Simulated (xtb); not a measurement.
# Ge4SiH12 (SMILES [GeH3][GeH2][SiH2][GeH2][GeH3]) at GFN2-xTB

We compute the harmonic vibrations of Ge4SiH12. 

The calculation is run with xtb 6.7.1.

5 further runs of the same task are left out: 5 set aside as unsound or not needed.

### Step 1. The structure to begin with

Ge4SiH12: 17 atoms, total charge 0, spin state singlet. As SMILES, `[GeH3][GeH2][SiH2][GeH2][GeH3]`. Geometry: optimised at GFN2-xTB. This is one conformer, not always the lowest.

Bond lengths: Ge1–Ge2 2.383 Å, Ge2–Si3 2.354 Å, Si3–Ge4 2.354 Å, Ge4–Ge5 2.383 Å, Ge1–H6 1.502 Å, Ge1–H7 1.500 Å, Ge1–H8 1.504 Å, Ge2–H9 1.515 Å, Ge2–H10 1.515 Å, Si3–H11 1.466 Å, Si3–H12 1.466 Å, Ge4–H13 1.515 Å, Ge4–H14 1.515 Å, Ge5–H15 1.500 Å, Ge5–H16 1.504 Å, Ge5–H17 1.502 Å. Some angles: Ge1–Ge2–Si3 117.6°, Ge2–Si3–Ge4 108.1°, Si3–Ge4–Ge5 117.5°, Ge1–Ge2–H9 107.6°, Ge1–Ge2–H10 106.5°, Si3–Ge2–H9 112.2°, Si3–Ge2–H10 111.0°, Ge2–Ge1–H6 113.7°, Ge2–Ge1–H7 115.6°, Ge2–Ge1–H8 112.6°.

### Step 2. Vibrational wavenumbers at GFN2-xTB

The input, detailed.inp:

```
$hess
   step=0.01
$end
```

The input, geom.xyz:

```xyz
17
Ge4H12Si
Ge    -2.05905     0.71943     1.56126
Ge     0.25671     1.28269     1.54417
Si     1.78386    -0.40713     0.95056
Ge     0.92046    -1.55178    -0.91622
Ge    -0.02302    -0.24395    -2.67107
H     -2.46053    -0.14594     2.72141
H     -3.00896     1.88017     1.60031
H     -2.46943    -0.07264     0.35060
H      0.58592     1.90752     2.88443
H      0.39912     2.48708     0.63635
H      3.08890     0.17776     0.62766
H      1.97536    -1.33388     2.07036
H     -0.14512    -2.54497    -0.50022
H      1.93883    -2.48543    -1.53777
H     -0.86267    -0.99573    -3.66153
H     -0.91964     0.84909    -2.15842
H      0.99918     0.47762    -3.50200
```

Command:

```console
$ xtb --chrg 0 --input detailed.inp --hess --gfn2 -- geom.xyz > geom.out
```

The program printed:

```text
* xtb version 6.7.1
[...]
          :  # basis functions                  62          :
[...]
          :  # electrons                        32          :
[...]
          :  Hamiltonian                  GFN2-xTB          :
[...]
          :  net charge                          0          :
          :  unpaired electrons                  0          :
[...]
   *** convergence criteria satisfied after 13 iterations ***
[...]
         ::                     SUMMARY                     ::
         :::::::::::::::::::::::::::::::::::::::::::::::::::::
         :: total energy             -15.556636017046 Eh    ::
         :: gradient norm              0.000060160126 Eh/a0 ::
         :: HOMO-LUMO gap              4.295584184414 eV    ::
         ::.................................................::
         :: SCC energy               -15.651060309655 Eh    ::
         :: -> isotropic ES            0.006453108643 Eh    ::
         :: -> anisotropic ES          0.001985453656 Eh    ::
         :: -> anisotropic XC          0.004923101523 Eh    ::
         :: -> dispersion             -0.014954676410 Eh    ::
         :: repulsion energy           0.094424292609 Eh    ::
         :: add. restraining           0.000000000000 Eh    ::
         :: total charge              -0.000000000000 e     ::
         :::::::::::::::::::::::::::::::::::::::::::::::::::::
[...]
        16        2.0000           -0.3816118             -10.3842 (HOMO)
        17                         -0.2237515              -6.0886 (LUMO)
[...]
     #   Z          covCN         q      C6AA      α(0)
     1  32 Ge       3.766     0.082   170.120    23.411
     2  32 Ge       3.754     0.036   171.119    23.481
     3  14 Si       3.698     0.408    99.487    19.104
     4  32 Ge       3.754     0.036   171.119    23.481
     5  32 Ge       3.766     0.082   170.120    23.411
     6   1 H        0.937    -0.043     3.913     3.093
     7   1 H        0.938    -0.031     3.644     2.985
     8   1 H        0.937    -0.049     4.054     3.148
     9   1 H        0.934    -0.058     4.297     3.241
    10   1 H        0.934    -0.055     4.208     3.207
    11   1 H        0.918    -0.087     5.129     3.542
    12   1 H        0.918    -0.087     5.130     3.543
    13   1 H        0.934    -0.055     4.207     3.207
    14   1 H        0.934    -0.058     4.297     3.241
[...]
     #   Z sym  total        # sym  WBO       # sym  WBO       # sym  WBO
 ---------------------------------------------------------------------------
     1  32 Ge   3.472 --     6 H    0.859     8 H    0.857     7 H    0.855
                             2 Ge   0.728
     2  32 Ge   3.476 --    10 H    0.862     9 H    0.861     3 Si   0.738
                             1 Ge   0.728
     3  14 Si   3.525 --    12 H    0.866    11 H    0.866     2 Ge   0.738
                             4 Ge   0.738
     4  32 Ge   3.476 --    13 H    0.862    14 H    0.861     3 Si   0.738
                             5 Ge   0.728
     5  32 Ge   3.472 --    17 H    0.859    16 H    0.857    15 H    0.855
                             4 Ge   0.728
     6   1 H    0.997 --     1 Ge   0.859
     7   1 H    0.981 --     1 Ge   0.855
     8   1 H    0.998 --     1 Ge   0.857
[...]
molecular dipole:
                 x           y           z       tot (Debye)
 q only:        0.650      -0.148       0.347
   full:        0.604      -0.138       0.323       1.776
molecular quadrupole (traceless):
[...]
 projected vibrational frequencies (cm⁻¹)
eigval :       -0.00    -0.00    -0.00    -0.00     0.00     0.00
eigval :        6.64    12.17    31.44    34.65    52.64    61.78
eigval :       94.68   241.81   242.03   251.45   255.23   326.38
eigval :      341.41   373.17   376.94   392.01   398.56   402.23
eigval :      525.50   534.48   599.73   614.57   625.52   663.76
eigval :      773.18   798.55   800.28   865.71   873.13   873.43
eigval :      874.17   875.05   880.81  1841.04  1845.78  1905.59
eigval :     1906.99  1914.78  1915.07  1993.04  2005.62  2010.16
[...]
         ::                  THERMODYNAMIC                  ::
         :::::::::::::::::::::::::::::::::::::::::::::::::::::
         :: total free energy         -15.511416738056 Eh   ::
         ::.................................................::
         :: total energy              -15.556636017162 Eh   ::
         :: zero point energy           0.088510909681 Eh   ::
         :: G(RRHO) w/o ZPVE           -0.043291630576 Eh   ::
         :: G(RRHO) contrib.            0.045219279106 Eh   ::
         :::::::::::::::::::::::::::::::::::::::::::::::::::::
[...]
          | TOTAL ENERGY              -15.556636017162 Eh   |
          | TOTAL ENTHALPY            -15.452450683249 Eh   |
          | TOTAL FREE ENERGY         -15.511416738056 Eh   |
          | GRADIENT NORM               0.000059916377 Eh/α |
[...]
```

Standard error:

```text
normal termination of xtb
```

Run time: 3.8 s. Hardware: 1 thread of Intel Xeon at 2.50GHz (Skylake/Cascade Lake), shared host.

### Step 3. Summary of results

At GFN2-xTB:

```
                      quantity          value
                  total energy   -15.55664 Eh
                 dipole moment         1.78 D
                   HOMO energy      -10.38 eV
                   LUMO energy       -6.09 eV
                 HOMO–LUMO gap        4.30 eV
             dispersion energy  -39.26 kJ/mol
mean polarisability (D4 model)    151.3 bohr³
    lowest harmonic wavenumber         7 cm⁻¹
   highest harmonic wavenumber      2219 cm⁻¹
             zero-point energy   232.4 kJ/mol
```

**Reading.** All 45 modes are real, though the softest (7 cm⁻¹) is within numerical noise.
